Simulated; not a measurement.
# CuPd: how the settings move a single-point run

Aim: see which settings change the result for CuPd, by how much, and at what cost.

Method: reference: DFT, LDA, PAW with the program's default frozen-core files, scalar-relativistic.

### 1 The starting structure

The structure is cubic, space group Pm-3m (No. 221). The conventional cell has a = 2.988 Å, b = 2.988 Å, c = 2.988 Å, α = 90.00°, β = 90.00°, γ = 90.00°. Cu (site symmetry m-3m) has 8 Pd at 2.59 Å in its first shell of neighbours. Around Pd (site symmetry m-3m) lie 8 Cu at 2.59 Å.

As a file:

```cif
data_structure
_symmetry_space_group_name_H-M 'Pm-3m'
_symmetry_Int_Tables_number 221
_cell_length_a 2.9880
_cell_length_b 2.9880
_cell_length_c 2.9880
_cell_angle_alpha 90.000
_cell_angle_beta 90.000
_cell_angle_gamma 90.000
_cell_volume 26.68
loop_
_atom_site_label
_atom_site_type_symbol
_atom_site_symmetry_multiplicity
_atom_site_Wyckoff_symbol
_atom_site_fract_x
_atom_site_fract_y
_atom_site_fract_z
_atom_site_occupancy
Cu1 Cu 1 a 0.00000 0.00000 0.00000 1
Pd1 Pd 1 b 0.50000 0.50000 0.50000 1
```

### 2 Baseline

input.yaml reads:

```yaml
crystal:
  lattice:
    - [2.988, 0.0, 0.0]
    - [0.0, 2.988, 0.0]
    - [0.0, 0.0, 2.988]
  atoms:
    - { symbol: Cu, position: [0.0, 0.0, 0.0] }
    - { symbol: Pd, position: [0.5, 0.5, 0.5] }
kpoints:
  mp_grid: { grid: [14, 14, 14] }
  band_path:
    path:
      - [0.0, 0.0, 0.0]
      - [0.0, 0.5, 0.0]
      - [0.5, 0.5, 0.0]
      - [0.0, 0.0, 0.0]
      - [0.5, 0.5, 0.5]
      - [0.0, 0.5, 0.0]
      - [0.5, 0.5, 0.5]
      - [0.5, 0.5, 0.0]
    npoints: 5
scf:
  occupations: { method: fermi_dirac, width: 0.05 }
hamiltonian:
  xc: lda
  pseudopotentials: { kind: paw }
output:
  forces: true
  stress: true
  eigenvalues: true
  efg: { contact_densities: true }
  write_density: true
  write_potential: true
  elf: true
  volumetric_format: npy
```

Command:

```sh
$ dft run input.yaml --threads 1 --pin off --max-ram 2048MiB --backend cpu --events-out ev --progress --plain --runs-dir out
```

### 3 Changing settings: preconditioner local_kerker

input.yaml, as its differences from that of step 2:

```diff
@@ -23,2 +23,3 @@
   occupations: { method: fermi_dirac, width: 0.05 }
+  mixing: { preconditioner: local_kerker }
 hamiltonian:
@@ -31,5 +32 @@
   efg: { contact_densities: true }
-  write_density: true
-  write_potential: true
-  elf: true
-  volumetric_format: npy
```

Q: Predict the outcome of this session. Wanted: for each run, ending; energy change; pressure; gap; force.

**Answer**, as computed:

| run | ending | energy change | pressure (GPa) | gap (eV) | force (eV/Å) | cycles | time |
| --- | --- | --- | --- | --- | --- | --- | --- |
| reference | converged | 0 | -10.4 | 0.00 | 0.00 | 6 | 6.2 s |
| 1: preconditioner local_kerker | converged | 0.0 meV/atom | -10.4 | 0.00 | 0.00 | 8 | 6.2 s |

Times don't compare one to one where runs were asked for different outputs or read a saved state (see the inputs); cycles may leave out searches for a lower state.

Residual by cycle in the longest SCF loop of each run; runs are numbered as in the table. The quantity is the density residual dr2, in eV.

| cycle | reference | run 1 |
| --- | --- | --- |
| 1 | 0.0438 | 0.0438 |
| 2 | 0.0121 | 0.0209 |
| 3 | 3.7e-4 | 0.00294 |
| 4 | 7.3e-5 | 3.8e-4 |
| 5 | 4.5e-7 | 4.0e-6 |
| 6 | 4.4e-9 | 3.4e-6 |
| 7 | - | 6.7e-8 |
| 8 | - | 1.3e-9 |

Same state: the changed mixing leaves the energy within 0.5 meV/atom.

Time and hardware: two timed runs behind this (inputs of 2 atoms) needed 6.2 s of wall time each, on one thread of Arm Neoverse V2. The hosts were shared with other jobs. The program was a development build.
